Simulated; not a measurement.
# MnSe2: from a guess to a relaxed structure, part 3 of 3

Aim: relax a trial structure of MnSe2 and see where it ends.

DFT PBE+D3(BJ), scalar-relativistic, plane waves, PAW. The steps go on from the part before.

**5. Variant: xc_grid 2, mp_grid.grid [10, 10, 3]**

Input file input.yaml:

```yaml
crystal:
  lattice:
    - [3.6201915546, 0.0, 0.0]
    - [-1.8100957773, 3.1351778528, 0.0]
    - [0.0, 0.0, 11.7396471248]
  atoms:
    - { symbol: Mn, position: [0.3333333333, 0.6666666667, 0.7427873184], spin: 3.42 }
    - { symbol: Mn, position: [0.6666666667, 0.3333333333, 0.2572126816], spin: 3.42 }
    - { symbol: Se, position: [0.0, 0.0, 0.8630138545] }
    - { symbol: Se, position: [0.6666666667, 0.3333333333, 0.6214167912] }
    - { symbol: Se, position: [0.0, 0.0, 0.1369861455] }
    - { symbol: Se, position: [0.3333333333, 0.6666666667, 0.3785832088] }
basis:
  ecutwfc: 420
  xc_grid: 2
kpoints:
  mp_grid: { grid: [10, 10, 3] }
hamiltonian:
  xc: pbe
  dispersion: d3bj
scf:
  occupations: { method: gaussian, width: 0.1 }
output:
  forces: true
  eigenvalues: true
  stress: true
magnetization:
  spin_polarized: true
```

Command:

```bash
dft run input.yaml --threads 1 --pin off --max-ram 2560MiB --backend cpu --events-out ev --progress --plain --runs-dir out
```

Standard output:

```text
Warning: RAYON_NUM_THREADS=1 ignored (pool sized by the plan → 1); use --threads N
Engine: dft, aarch64-unknown-linux-gnu
Pseudopotentials: kind: paw
Pseudopotential: Mn, paw, valence charge 15, recommended cutoff 420 eV (normal), Mn.paw
Pseudopotential: Se, paw, valence charge 16, recommended cutoff 420 eV (normal), Se.paw
Functional definition: PBE
  parameter kappa = 0.804
  parameter beta = 0.06672455060314922
  exchange = pbe_x(kappa = kappa, mu = beta*pi^2/3)
  correlation = pbe_c(beta = beta)
Crystal: 6 atoms, lattice volume = 133.244 Å³
Basis set: ecut = 420 eV, 2559 PW (Γ), exchange–correlation on 50×50×160 points (8 copies of the dense FFT grid, shifted against one another)
Bands: 61, of which v1, the nominal top of the filled ones, is band 47 counted from 1 (46 counted from 0)
Symmetry: 12 space group operations
Space group: P-3m1 (ITA 164), of the structure as read, at distance tolerance 5.1e-5 Å
Magnetic group: BNS 164.85 (UNI 1315), of the structure as read, at distance tolerance 5.1e-5 Å
k-points: 36 of 300
Non-local potential: Mn, projectors of the file, l = 0: 3, l = 1: 2, l = 2: 3, l = 3: 1
Non-local potential: Se, projectors of the file, l = 0: 2, l = 1: 2, l = 2: 3, l = 3: 1
PAW form: soft (Blöchl's): semilocal exchange-correlation on the pseudo side does not see the compensation charge
PAW one-centre angular grid: Mn, 590 points (default); XC on 64 Gauss nodes
PAW one-centre angular grid: Se, 590 points (default); XC on 64 Gauss nodes
Initial density: superposition of atomic densities (chi_scale 0.1, normalization cell, long waves kept (reshape's long-wave potential 0.07 eV rms))
Starting moments: Σ|m| = 6.84 μB on 2 of 6 sites
Initial wavefunctions: pseudopotential atomic-orbital guess
Functional: x = pbe(κ = 0.804, μ = 0.2195149727645171), c = pbe(β = 0.06672455060314922)
SCF iter   1: F=—  HF=-29679.023532 eV  |F-HF|=—  |Δ(HF+E_count)|=         —  Δρ=4.27e-2 (↑4.02e-2 ↓4.27e-2)  dr2=1.74e1  dr2_m=2.06e-1  M=5.663 μB ∫|m|=6.768 μB  β_m=0.30  ethr=3.10e-3  ⟨swp⟩=5.6  Hψ=15026  notcnv=0  defer=58
Mixer restart at iter 1: flushing history
preconditioner: auto → Kerker (q_TF=auto, 2.574 Å⁻¹)  [metal: Δε(μ)=0.001 eV  Ē_g=8.969 eV  σ=0.100 eV  W_gap=0.01  n_scr=50 (ndim 8)  ℏωp=19.8 eV  f_vac=0.066  D(μ)=4.57/eV (n_scr^D=38)]
spin=Collinear: Kerker preconditioning applied to the charge; magnetization (m = ρ↑ − ρ↓) channel mixes plain (no charge-response kernel on spin).
SCF iter   2: F=—  HF=-29679.860112 eV  |F-HF|=—  |Δ(HF+E_count)|=   8.37e-1  Δρ=2.41e-2 (↑2.13e-2 ↓2.41e-2)  dr2=6.94e0  dr2_m=1.39e-1  M=5.708 μB ∫|m|=6.806 μB  β_m=0.44  ethr=3.10e-3  ⟨swp⟩=3.0  Hψ=6993  notcnv=0  defer=441
SCF iter   3: F=—  HF=-29679.417303 eV  |F-HF|=—  |Δ(HF+E_count)|=   4.43e-1  Δρ=1.15e-2 (↑1.11e-2 ↓1.15e-2)  dr2=2.47e0  dr2_m=2.04e-2  M=5.768 μB ∫|m|=6.903 μB  β_m=0.54  ethr=3.10e-3  ⟨swp⟩=2.2  Hψ=5669  notcnv=0  defer=446
SCF iter   4: F=—  HF=-29678.676460 eV  |F-HF|=—  |Δ(HF+E_count)|=   7.41e-1  Δρ=1.04e-2 (↑5.65e-3 ↓1.04e-2)  dr2=3.49e-1  dr2_m=1.72e-2  M=5.953 μB ∫|m|=7.095 μB  β_m=0.77  ethr=2.62e-3  ⟨swp⟩=2.5  Hψ=6082  notcnv=0  defer=446
SCF iter   5: F=—  HF=-29678.930562 eV  |F-HF|=—  |Δ(HF+E_count)|=   2.54e-1  Δρ=4.60e-3 (↑4.60e-3 ↓2.89e-3)  dr2=5.26e-2  dr2_m=1.33e-2  M=6.051 μB ∫|m|=7.327 μB  β_m=0.79  ethr=3.71e-4  ⟨swp⟩=2.9  Hψ=8074  notcnv=0  defer=438
SCF iter   6: F=—  HF=-29678.907073 eV  |F-HF|=—  |Δ(HF+E_count)|=         —  Δρ=4.74e-3 (↑4.74e-3 ↓2.91e-3)  dr2=8.28e-2  dr2_m=1.50e-3  M=6.058 μB ∫|m|=7.436 μB  β_m=0.79  ethr=5.59e-5  ⟨swp⟩=2.0  Hψ=8036  notcnv=0  defer=438
SCF iter   7: F=—  HF=-29678.925619 eV  |F-HF|=—  |Δ(HF+E_count)|=   1.85e-2  Δρ=2.20e-3 (↑1.72e-3 ↓2.20e-3)  dr2=2.60e-2  dr2_m=1.35e-4  M=6.053 μB ∫|m|=7.419 μB  β_m=0.90  ethr=5.59e-5  ⟨swp⟩=2.3  Hψ=6535  notcnv=0  defer=437
SCF iter   8: F=—  HF=-29678.929025 eV  |F-HF|=—  |Δ(HF+E_count)|=   3.41e-3  Δρ=7.33e-4 (↑2.91e-4 ↓7.33e-4)  dr2=3.85e-3  dr2_m=1.53e-4  M=6.049 μB ∫|m|=7.392 μB  β_m=0.95  ethr=2.76e-5  ⟨swp⟩=2.0  Hψ=5610  notcnv=0  defer=435
SCF iter   9: F=—  HF=-29678.930200 eV  |F-HF|=—  |Δ(HF+E_count)|=   1.18e-3  Δρ=2.63e-4 (↑1.26e-4 ↓2.63e-4)  dr2=4.69e-4  dr2_m=1.08e-5  M=6.047 μB ∫|m|=7.380 μB  β_m=0.97  ethr=4.10e-6  ⟨swp⟩=2.0  Hψ=5538  notcnv=0  defer=435
SCF iter  10: F=—  HF=-29678.930265 eV  |F-HF|=—  |Δ(HF+E_count)|=   6.49e-5  Δρ=6.65e-5 (↑6.32e-5 ↓6.65e-5)  dr2=1.29e-4  dr2_m=2.08e-6  M=6.047 μB ∫|m|=7.381 μB  β_m=0.91  ethr=4.99e-7  ⟨swp⟩=2.0  Hψ=7411  notcnv=0  defer=435
SCF iter  11: F=—  HF=-29678.930265 eV  |F-HF|=—  |Δ(HF+E_count)|=   6.93e-7  Δρ=7.70e-5 (↑5.82e-5 ↓7.70e-5)  dr2=4.91e-5  dr2_m=2.95e-7  M=6.047 μB ∫|m|=7.381 μB  β_m=0.91  ethr=1.37e-7  ⟨swp⟩=2.0  Hψ=7392  notcnv=0  defer=435
SCF iter  12: F=—  HF=-29678.930268 eV  |F-HF|=—  |Δ(HF+E_count)|=   2.83e-6  Δρ=4.91e-5 (↑4.91e-5 ↓3.63e-5)  dr2=1.83e-5  dr2_m=8.26e-8  M=6.047 μB ∫|m|=7.381 μB  β_m=0.81  ethr=5.22e-8  ⟨swp⟩=2.0  Hψ=6691  notcnv=0  defer=435
SCF iter  13: F=—  HF=-29678.930267 eV  |F-HF|=—  |Δ(HF+E_count)|=   4.54e-7  Δρ=1.18e-5 (↑1.18e-5 ↓1.03e-5)  dr2=1.88e-6  dr2_m=1.11e-8  M=6.047 μB ∫|m|=7.382 μB  β_m=0.91  ethr=1.94e-8  ⟨swp⟩=2.0  Hψ=6694  notcnv=0  defer=435
SCF iter  14: F=—  HF=-29678.930268 eV  |F-HF|=—  |Δ(HF+E_count)|=   8.90e-7  Δρ=6.22e-6 (↑4.30e-6 ↓6.22e-6)  dr2=5.12e-7  dr2_m=5.96e-9  M=6.047 μB ∫|m|=7.382 μB  β_m=0.95  ethr=2.00e-9  ⟨swp⟩=2.0  Hψ=5554  notcnv=0  defer=435
SCF iter  15: F=—  HF=-29678.930268 eV  |F-HF|=—  |Δ(HF+E_count)|=   1.62e-7  Δρ=6.99e-6 (↑6.99e-6 ↓3.99e-6)  dr2=1.78e-7  dr2_m=3.30e-9  M=6.047 μB ∫|m|=7.382 μB  β_m=0.98  ethr=5.45e-10  ⟨swp⟩=2.0  Hψ=5523  notcnv=0  defer=435
SCF iter  16: F=—  HF=-29678.930268 eV  |F-HF|=—  |Δ(HF+E_count)|=   3.43e-8  Δρ=3.94e-6 (↑3.94e-6 ↓1.87e-6)  dr2=6.01e-8  dr2_m=1.39e-9  M=6.047 μB ∫|m|=7.382 μB  β_m=0.88  ethr=1.89e-10  ⟨swp⟩=2.0  Hψ=6922  notcnv=0  defer=435
SCF iter  17: F=-29678.930268 eV  HF=-29678.930268 eV  |F-HF|=3.92e-8  |Δ(HF+E_count)|=   2.71e-9  Δρ=1.58e-6 (↑1.58e-6 ↓1.47e-6)  dr2=4.21e-8  dr2_m=6.48e-11  M=6.047 μB ∫|m|=7.382 μB  ethr=6.40e-11  ⟨swp⟩=8.8  Hψ=18293  notcnv=0
WARN: dispersion: an atom stands within reach of a switch of its C6 between two reference coordination numbers of its element: through that C6 alone, e_disp changes by 0.025 eV or more while the distances to its neighbours run over a stretch of 0.05 Å that contains this geometry (sites counted from 0 in the run's list of atoms or, in a supercell that it derives, in that cell's: here a list of 6) — site 0 (Mn): coordination number 5.713 (about 5.50 to 5.93 with every neighbour 0.05 Å farther or nearer), switch near 5.763 between the references 1.641 (weight 0.96) and 9.885 (weight 0.04), e_disp changing by some 0.21 eV; site 1 (Mn): coordination number 5.713 (about 5.50 to 5.93 with every neighbour 0.05 Å farther or nearer), switch near 5.763 between the references 1.641 (weight 0.96) and 9.885 (weight 0.04), e_disp changing by some 0.21 eV; some 0.43 eV in sum. This is how the published method behaves, and the energy and the forces stay consistent. Where you compare this geometry's total energy with another's, compare their components.e_disp too, and, where the geometries are yours to choose, keep both on one side of the switch, which a site's coordination number tells: a relaxation that ends in reach of it can search the other side under relax.adjacent_minimum: search, except where no move that the cell, the constraints and the symmetry allow carries the atom there
SCF 1 converged in 17 iterations: F = -29678.930268 eV  dr2 = 4.21e-8
SCF converged after 17 iterations
Magnetization: 6.0471 μB (50.0236 up, 43.9764 down)
Absolute magnetization: 7.3536 μB (∫|ρ↑−ρ↓|, with the PAW one-centre terms)
Spin contamination: 0.4289 ħ² per cell (⟨S²⟩ above its minimum at these occupations)
Per-site moments (μB) at R_I (Å): [(3.129084890766131, 1.0403421643852848), (3.129084890766131, 1.0403421643852844), (-0.10969923242961549, 1.0403421643852848), (-0.11744393633491718, 1.0434525723230041), (-0.1096992324296155, 1.0403421643852844), (-0.11744393633491705, 1.0434525723230046)]
Free energy (F): -29678.930268 eV
Harris-Foulkes:  -29678.930268 eV  (|F-HF|=3.92e-8)
Internal energy: -29678.918441 eV  (E = F + TS)
E sigma→0 (E₀):  -29678.924354 eV
Entropy (-TS):   -0.011827 eV (-1.971 meV/atom)
Fermi energy:    9.076451 eV
--- Per-component energies (eV) ---
  E_band       = -2149.196747
  E_kinetic    = 1072.317566
  E_local      = -15203.832141  (includes V_loc(G=0)·N_el)
  E_nonlocal   = -1893.070733
  E_hartree    = 7140.097904
  E_xc         = -640.426195
  E_vxc        = -678.618393  (∫ρ·V_xc dr)
  E_paw        = -10248.566559  (= ΣΔE_a)
  E_vpaw       = 273.820511  (= ΣTr[D̂ρ^β])
  E_aug_tail   = -0.002419  (compensation charges beyond the density's cutoff)
  E_ewald      = -9903.138487
  E_disp       = -2.297377  (pairwise vdW)
  E_smearing   = -0.011827  (= −TS)
  E_closure    = 0.000000  (closes the sum)
  Σ components = -29678.930268   (vs F -29678.930268, Δ=0.00e0)
--- Forces (eV/Å), atoms counted from 1 ---
  atom   1  Mn     0.00000000     0.00000000    -0.00367511
  atom   2  Mn     0.00000000    -0.00000000     0.00367511
  atom   3  Se     0.00000000     0.00000000     0.00985977
  atom   4  Se     0.00000000    -0.00000000    -0.00749049
  atom   5  Se     0.00000000    -0.00000000    -0.00985977
  atom   6  Se     0.00000000     0.00000000     0.00749049
  max |Σ_I F_I| component: 1.73e-18 eV/Å
--- Stress (GPa, compression-positive) ---
        0.072001       0.000000       0.000000
        0.000000       0.072001       0.000000
        0.000000       0.000000      -0.098015
  P = ⅓ Tr σ = 0.0153 GPa (0.153 kbar)
--- Band table (eV; the first three rows and the last of 72) ---
  k-point 0 ↑: bands = ["-72.5377", "-72.5377", "-41.2609", "-41.2609", "-41.2609", "-41.2609", "-41.2574", "-41.2574", "-38.6037", "-38.6021", "-38.6021", "-38.6015", "-38.6015", "-38.6012", "-38.5901", "-38.5901", "-38.5900", "-38.5900", "-38.5728", "-38.5728", "-38.5725", "-38.5725", "-38.5712", "-38.5711", "-38.5675", "-38.5675", "-38.5672", "-38.5672", "-5.1253", "-4.7720", "-4.0287", "-3.4476", "3.3489", "4.6525", "5.1573", "5.1573", "5.1587", "5.1587", "6.2207", "6.2207", "6.2249", "6.2249", "6.6576", "6.7550", "7.4361", "9.0134", "9.0134", "9.0285", "9.0285", "9.5715", "10.5706", "10.5706", "10.5968", "10.5968", "13.9370", "14.1853", "14.2783", "15.6445", "16.8615", "16.8615", "17.0914"]
  k-point 1 ↑: bands = ["-72.5377", "-72.5377", "-41.2609", "-41.2609", "-41.2609", "-41.2609", "-41.2574", "-41.2574", "-38.6037", "-38.6021", "-38.6021", "-38.6015", "-38.6015", "-38.6012", "-38.5901", "-38.5901", "-38.5900", "-38.5900", "-38.5728", "-38.5728", "-38.5725", "-38.5725", "-38.5712", "-38.5711", "-38.5675", "-38.5675", "-38.5672", "-38.5672", "-5.0633", "-4.8903", "-3.8617", "-3.5646", "3.6068", "4.2326", "5.1442", "5.1442", "5.1720", "5.1720", "6.2202", "6.2202", "6.2256", "6.2256", "6.6628", "6.7487", "8.0173", "8.9004", "8.9004", "9.0433", "9.1611", "9.1611", "10.4522", "10.4522", "10.6947", "10.6947", "13.9383", "14.3878", "14.5715", "15.2399", "16.8276", "16.8276", "17.1475"]
  k-point 2 ↑: bands = ["-72.5376", "-72.5376", "-41.2616", "-41.2616", "-41.2611", "-41.2611", "-41.2574", "-41.2574", "-38.6037", "-38.6021", "-38.6021", "-38.6015", "-38.6015", "-38.6011", "-38.5901", "-38.5900", "-38.5900", "-38.5900", "-38.5728", "-38.5728", "-38.5725", "-38.5724", "-38.5712", "-38.5710", "-38.5675", "-38.5674", "-38.5672", "-38.5671", "-5.0275", "-4.6762", "-3.9768", "-3.4128", "3.4656", "4.7334", "4.9451", "5.0770", "5.2015", "5.2064", "6.1268", "6.1448", "6.1628", "6.1760", "6.6423", "6.9945", "7.1812", "8.4894", "8.7343", "8.8573", "8.9520", "9.5295", "10.0538", "10.1387", "10.4451", "10.5598", "14.5694", "14.8151", "14.9148", "16.0087", "16.4379", "16.8595", "17.2249"]
  k-point 35 ↓: bands = ["-69.0568", "-69.0568", "-38.6265", "-38.6265", "-38.6263", "-38.6251", "-38.6251", "-38.6238", "-38.6073", "-38.6073", "-38.6060", "-38.6060", "-38.5990", "-38.5983", "-38.5972", "-38.5971", "-38.5957", "-38.5956", "-38.5853", "-38.5853", "-38.5846", "-38.5844", "-37.8590", "-37.8590", "-37.8413", "-37.8413", "-37.8377", "-37.8377", "-3.6887", "-3.5151", "-3.4201", "-3.3143", "4.2664", "4.4519", "4.7347", "4.8833", "5.0053", "5.2421", "5.9039", "6.0167", "6.1304", "6.9591", "6.9936", "7.4369", "9.7271", "9.7691", "10.0260", "10.0929", "10.1488", "10.2130", "10.6069", "10.8440", "10.9349", "11.1716", "14.8558", "15.3058", "16.1193", "17.0162", "17.3429", "17.6820", "18.0557"]
```

It took 47 s on 1 thread of Arm Neoverse V2, shared host; peak memory 0.69 GiB.

| run | ending | energy change | pressure (GPa) | gap (eV) | abs. moment (μB) | force (eV/Å) | cycles | time |
| --- | --- | --- | --- | --- | --- | --- | --- | --- |
| step 4 | converged | 0 | 0.0 | 0.00 | 7.32 | 0.01 | - | 11 min |
| variant | converged | -0.3 meV/atom | 0.0 | 0.00 | 7.35 | 0.01 | 17 | 47 s |

Changing the k-point mesh hardly moves the energy: -0.3 meV/atom.

**6. What came out**

What follows sums up all 3 parts. Changes of volume or cell count from the first structure of part 1.

| quantity | value |
| --- | --- |
| symmetry at the end (tolerance 0.05 Å) | space group P-3m1 (No. 164) |
| conventional cell | a = 3.620 Å, b = 3.620 Å, c = 11.740 Å, α = 90.00°, β = 90.00°, γ = 120.00° |
| volume | 22.21 Å³/atom |
| gap on the mesh | none (metal) |
| total moment | 6.04 μB/cell |

What this shows: The space group P-3m1 (No. 164) is kept, and the volume per atom shrinks by 18.5 % from the first guess. No finished test with a distortion of lower symmetry is shown, so the end may be a saddle point. The log warns that the dispersion term switches its coefficients with the atoms' coordination near these geometries, so kinks or extra dips may come from it and not from the bonding. Other magnetic orders were not searched.
